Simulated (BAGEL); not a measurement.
# C4H3B (SMILES C#CBC#C) at 3 levels

Aim: a comparison of 3 runs (HF/STO-3G, HF/6-31G*, HF/def2-SVP) of C4H3B. 

Program for the calculation: BAGEL 1.2.2.

2 further runs of the same task are left out: 2 that didn't finish.

## Step 1: The structure to begin with

C4H3B has 8 atoms, charge 0, and is taken as a singlet. SMILES: `C#CBC#C`. The C1–H6 distance was set to 1.578 Å, away from the relaxed value. At this shape a bond of the SMILES string is far longer than usual.

Bond lengths: C1–C2 1.206 Å, C2–B3 1.504 Å, B3–C4 1.505 Å, C4–C5 1.206 Å, B3–H7 1.172 Å, C5–H8 1.052 Å. Angles: C1–C2–B3 179.7°, C2–B3–C4 118.9°, B3–C4–C5 179.9°, C2–B3–H7 120.6°, C4–B3–H7 120.5°, C4–C5–H8 179.9°. A long bond or contact: C1–H6 1.578 Å.

## Step 2: A single-point energy at HF/STO-3G (density fitting with qzvpp-jkfit) (run 1)

calc.json reads:

```json
{ "bagel": [

{
  "title": "molecule",
  "basis": "sto-3g",
  "df_basis": "qzvpp-jkfit",
  "angstrom": "true",
  "geometry": [
    { "atom": "C", "xyz": [    0.193274,    1.526500,    1.108975 ] },
    { "atom": "C", "xyz": [    0.545444,    0.566970,    0.469185 ] },
    { "atom": "B", "xyz": [    0.989484,   -0.631560,   -0.324195 ] },
    { "atom": "C", "xyz": [   -0.046816,   -1.453860,   -1.040815 ] },
    { "atom": "C", "xyz": [   -0.876656,   -2.113330,   -1.615805 ] },
    { "atom": "H", "xyz": [   -0.263480,    2.783230,    1.947260 ] },
    { "atom": "H", "xyz": [    2.124204,   -0.921050,   -0.381915 ] },
    { "atom": "H", "xyz": [   -1.599746,   -2.689130,   -2.118585 ] }
  ]
},
{
  "title": "hf"
},
{
  "title": "print",
  "file": "orbitals.molden",
  "orbitals": "true"
}

]}
```

Started as:

```bash
$ BAGEL_NUM_THREADS=1 BAGEL calc.json > calc.out
```

Standard output:

```text
* using 1 threads per process

  ===============================================================
  ===============================================================

  *** Geometry ***

  { "atom" : "C", "xyz" : [      0.365235,      2.884667,      2.095659 ] },
  { "atom" : "C", "xyz" : [      1.030740,      1.071418,      0.886631 ] },
  { "atom" : "B", "xyz" : [      1.869854,     -1.193475,     -0.612640 ] },
  { "atom" : "C", "xyz" : [     -0.088469,     -2.747397,     -1.966855 ] },
  { "atom" : "C", "xyz" : [     -1.656640,     -3.993615,     -3.053429 ] },
  { "atom" : "H", "xyz" : [     -0.497905,      5.259542,      3.679788 ] },
  { "atom" : "H", "xyz" : [      4.014164,     -1.740532,     -0.721715 ] },
  { "atom" : "H", "xyz" : [     -3.023082,     -5.081719,     -4.003545 ] },

  Number of auxiliary basis functions:      429

  Since a DF basis is specified, we compute 2- and 3-index integrals:
    o Being stored without compression. Storage requirement is 0.003 GB

  Number of basis functions:       28
  Number of electrons      :       32

    * METHOD: MOLECULE                             0.10

  *** RHF ***

  === Nuclear Repulsion ===
   104.5873894840

      * DIIS with orbital gradients will be used.

  === RHF iteration (sto-3g) ===
      0       -175.39374710          0.01105668           0.01
      1       -175.44562113          0.00366596           0.01
      2       -175.44975701          0.00222415           0.01
      3       -175.45070168          0.00072921           0.01
      4       -175.45083780          0.00023166           0.01
      5       -175.45087254          0.00012803           0.01
      6       -175.45087927          0.00007537           0.01
      7       -175.45088230          0.00002431           0.01
      8       -175.45088271          0.00000345           0.01
      9       -175.45088272          0.00000150           0.01
     10       -175.45088272          0.00000078           0.01
     11       -175.45088272          0.00000027           0.01
     12       -175.45088272          0.00000015           0.01
     13       -175.45088272          0.00000007           0.01
     14       -175.45088272          0.00000003           0.01
     15       -175.45088272          0.00000001           0.01
     16       -175.45088272          0.00000000           0.01
    * SCF iteration converged.

    * Permanent dipole moment:
           (    0.318829,    -0.339277,    -0.201152) a.u.

    * METHOD: HF                                   0.20

    * METHOD: PRINT                                0.00

  ===============================================================
```

Wall time 0.46 s (1 thread of Arm Neoverse V2, shared host).

## Step 3: The energy at HF/6-31G(d) (density fitting with qzvpp-jkfit, spherical functions) (run 2)

hf.json reads:

```json
{ "bagel": [

{
  "title": "molecule",
  "basis": "6-31gs.json",
  "df_basis": "qzvpp-jkfit",
  "angstrom": "true",
  "geometry": [
    { "atom": "C", "xyz": [    0.193274,    1.526500,    1.108975 ] },
    { "atom": "C", "xyz": [    0.545444,    0.566970,    0.469185 ] },
    { "atom": "B", "xyz": [    0.989484,   -0.631560,   -0.324195 ] },
    { "atom": "C", "xyz": [   -0.046816,   -1.453860,   -1.040815 ] },
    { "atom": "C", "xyz": [   -0.876656,   -2.113330,   -1.615805 ] },
    { "atom": "H", "xyz": [   -0.263480,    2.783230,    1.947260 ] },
    { "atom": "H", "xyz": [    2.124204,   -0.921050,   -0.381915 ] },
    { "atom": "H", "xyz": [   -1.599746,   -2.689130,   -2.118585 ] }
  ]
},
{ "title": "hf" },
{ "title": "print", "file": "orbitals.molden", "orbitals": "true" }

]}
```

The basis set 6-31G* is read from a file made from the Basis Set Exchange's data (not shown).

Started as:

```bash
$ BAGEL_NUM_THREADS=1 BAGEL hf.json > hf.out
```

Standard output:

```text
* using 1 threads per process

  ===============================================================
  ===============================================================

  *** Geometry ***

  { "atom" : "C", "xyz" : [      0.365235,      2.884667,      2.095659 ] },
  { "atom" : "C", "xyz" : [      1.030740,      1.071418,      0.886631 ] },
  { "atom" : "B", "xyz" : [      1.869854,     -1.193475,     -0.612640 ] },
  { "atom" : "C", "xyz" : [     -0.088469,     -2.747397,     -1.966855 ] },
  { "atom" : "C", "xyz" : [     -1.656640,     -3.993615,     -3.053429 ] },
  { "atom" : "H", "xyz" : [     -0.497905,      5.259542,      3.679788 ] },
  { "atom" : "H", "xyz" : [      4.014164,     -1.740532,     -0.721715 ] },
  { "atom" : "H", "xyz" : [     -3.023082,     -5.081719,     -4.003545 ] },

  Number of auxiliary basis functions:      429

  Since a DF basis is specified, we compute 2- and 3-index integrals:
    o Being stored without compression. Storage requirement is 0.020 GB

  Number of basis functions:       76
  Number of electrons      :       32

    * METHOD: MOLECULE                             0.15

  *** RHF ***

  === Nuclear Repulsion ===
   104.5873894840

      * DIIS with orbital gradients will be used.

  === RHF iteration (6-31gs.json) ===
      0       -177.55002337          0.01646381           0.03
      1       -177.66215962          0.00776626           0.03
      2       -177.68201541          0.00312946           0.03
      3       -177.68565267          0.00120432           0.03
      4       -177.68621633          0.00016387           0.03
      5       -177.68624999          0.00007948           0.03
      6       -177.68625863          0.00004318           0.03
      7       -177.68626182          0.00001984           0.03
      8       -177.68626260          0.00000511           0.03
      9       -177.68626263          0.00000142           0.03
     10       -177.68626263          0.00000051           0.03
     11       -177.68626263          0.00000020           0.03
     12       -177.68626263          0.00000011           0.03
     13       -177.68626263          0.00000007           0.03
     14       -177.68626263          0.00000003           0.03
     15       -177.68626263          0.00000001           0.03
     16       -177.68626263          0.00000001           0.03
    * SCF iteration converged.

    * Permanent dipole moment:
           (    0.397502,    -0.265598,    -0.138703) a.u.

    * METHOD: HF                                   0.59

    * METHOD: PRINT                                0.01

  ===============================================================
```

Run time: 0.9 s. Hardware: 1 thread of Arm Neoverse V2, shared host; peak memory 0.095 GiB.

## Step 4: The energy at HF/def2-SVP (density fitting with qzvpp-jkfit) (run 3)

input.json reads:

```json
{ "bagel" : [

{
  "title" : "molecule",
  "basis" : "svp",
  "df_basis" : "qzvpp-jkfit",
  "angstrom" : true,
  "geometry" : [
    { "atom" : "C", "xyz" : [       0.193274,       1.526500,       1.108975 ] },
    { "atom" : "C", "xyz" : [       0.545444,       0.566970,       0.469185 ] },
    { "atom" : "B", "xyz" : [       0.989484,      -0.631560,      -0.324195 ] },
    { "atom" : "C", "xyz" : [      -0.046816,      -1.453860,      -1.040815 ] },
    { "atom" : "C", "xyz" : [      -0.876656,      -2.113330,      -1.615805 ] },
    { "atom" : "H", "xyz" : [      -0.263480,       2.783230,       1.947260 ] },
    { "atom" : "H", "xyz" : [       2.124204,      -0.921050,      -0.381915 ] },
    { "atom" : "H", "xyz" : [      -1.599746,      -2.689130,      -2.118585 ] }
  ]
},

{
  "title" : "hf"
},

{
  "title" : "print",
  "file" : "orbitals.molden",
  "orbitals" : true
}

]}
```

Started as:

```bash
$ BAGEL_NUM_THREADS=1 BAGEL input.json > input.out
```

Standard output:

```text
* using 1 threads per process

  ===============================================================
  ===============================================================

  *** Geometry ***

  { "atom" : "C", "xyz" : [      0.365235,      2.884667,      2.095659 ] },
  { "atom" : "C", "xyz" : [      1.030740,      1.071418,      0.886631 ] },
  { "atom" : "B", "xyz" : [      1.869854,     -1.193475,     -0.612640 ] },
  { "atom" : "C", "xyz" : [     -0.088469,     -2.747397,     -1.966855 ] },
  { "atom" : "C", "xyz" : [     -1.656640,     -3.993615,     -3.053429 ] },
  { "atom" : "H", "xyz" : [     -0.497905,      5.259542,      3.679788 ] },
  { "atom" : "H", "xyz" : [      4.014164,     -1.740532,     -0.721715 ] },
  { "atom" : "H", "xyz" : [     -3.023082,     -5.081719,     -4.003545 ] },

  Number of auxiliary basis functions:      429

  Since a DF basis is specified, we compute 2- and 3-index integrals:
    o Being stored without compression. Storage requirement is 0.025 GB

  Number of basis functions:       85
  Number of electrons      :       32

    * METHOD: MOLECULE                             0.15

  *** RHF ***

  === Nuclear Repulsion ===
   104.5873894840

      * DIIS with orbital gradients will be used.

  === RHF iteration (svp) ===
      0       -177.38944310          0.01556117           0.03
      1       -177.52019611          0.00858370           0.03
      2       -177.55080291          0.00280290           0.03
      3       -177.55455747          0.00114108           0.03
      4       -177.55523224          0.00014981           0.03
      5       -177.55526612          0.00007503           0.03
      6       -177.55527578          0.00004145           0.03
      7       -177.55527949          0.00001784           0.03
      8       -177.55528026          0.00000519           0.03
      9       -177.55528030          0.00000249           0.03
     10       -177.55528031          0.00000084           0.03
     11       -177.55528031          0.00000024           0.03
     12       -177.55528031          0.00000014           0.03
     13       -177.55528031          0.00000009           0.03
     14       -177.55528031          0.00000005           0.03
     15       -177.55528031          0.00000002           0.03
     16       -177.55528031          0.00000001           0.03
    * SCF iteration converged.

    * Permanent dipole moment:
           (    0.383064,    -0.285766,    -0.155136) a.u.

    * METHOD: HF                                   0.68

    * METHOD: PRINT                                0.01

  ===============================================================
```

Wall time 1 s (1 thread of Arm Neoverse V2, shared host); peak memory 0.1 GiB.

## Step 5: The series

```csv
run,level,energy (Eh),dipole moment (D),HOMO energy (eV),LUMO energy (eV),wall time
1,HF/STO-3G (density fitting with qzvpp-jkfit),-175.450883,1.29,-8.86,4.76,0.46 s
2,"HF/6-31G* (density fitting with qzvpp-jkfit, spherical functions)",-177.686263,1.27,-10.58,1.49,0.9 s
3,HF/def2-SVP (density fitting with qzvpp-jkfit),-177.555280,1.28,-10.83,1.17,1 s
```

## Step 6: Summary of results

```
            quantity          value
 run 3: total energy  -177.55528 Eh
run 3: dipole moment         1.28 D
  run 3: HOMO energy      -10.83 eV
  run 3: LUMO energy        1.17 eV
run 3: HOMO–LUMO gap       12.00 eV
```

What this shows: The dipole moment (its size) runs from 1.27 D (HF/6-31G*) to 1.29 D (HF/STO-3G). The HOMO–LUMO gap runs from 12.00 eV (HF/def2-SVP) to 13.62 eV (HF/STO-3G). In run 1 the basis is minimal, so the values are rough. All runs together took 2.4 s, the longest 1 s.
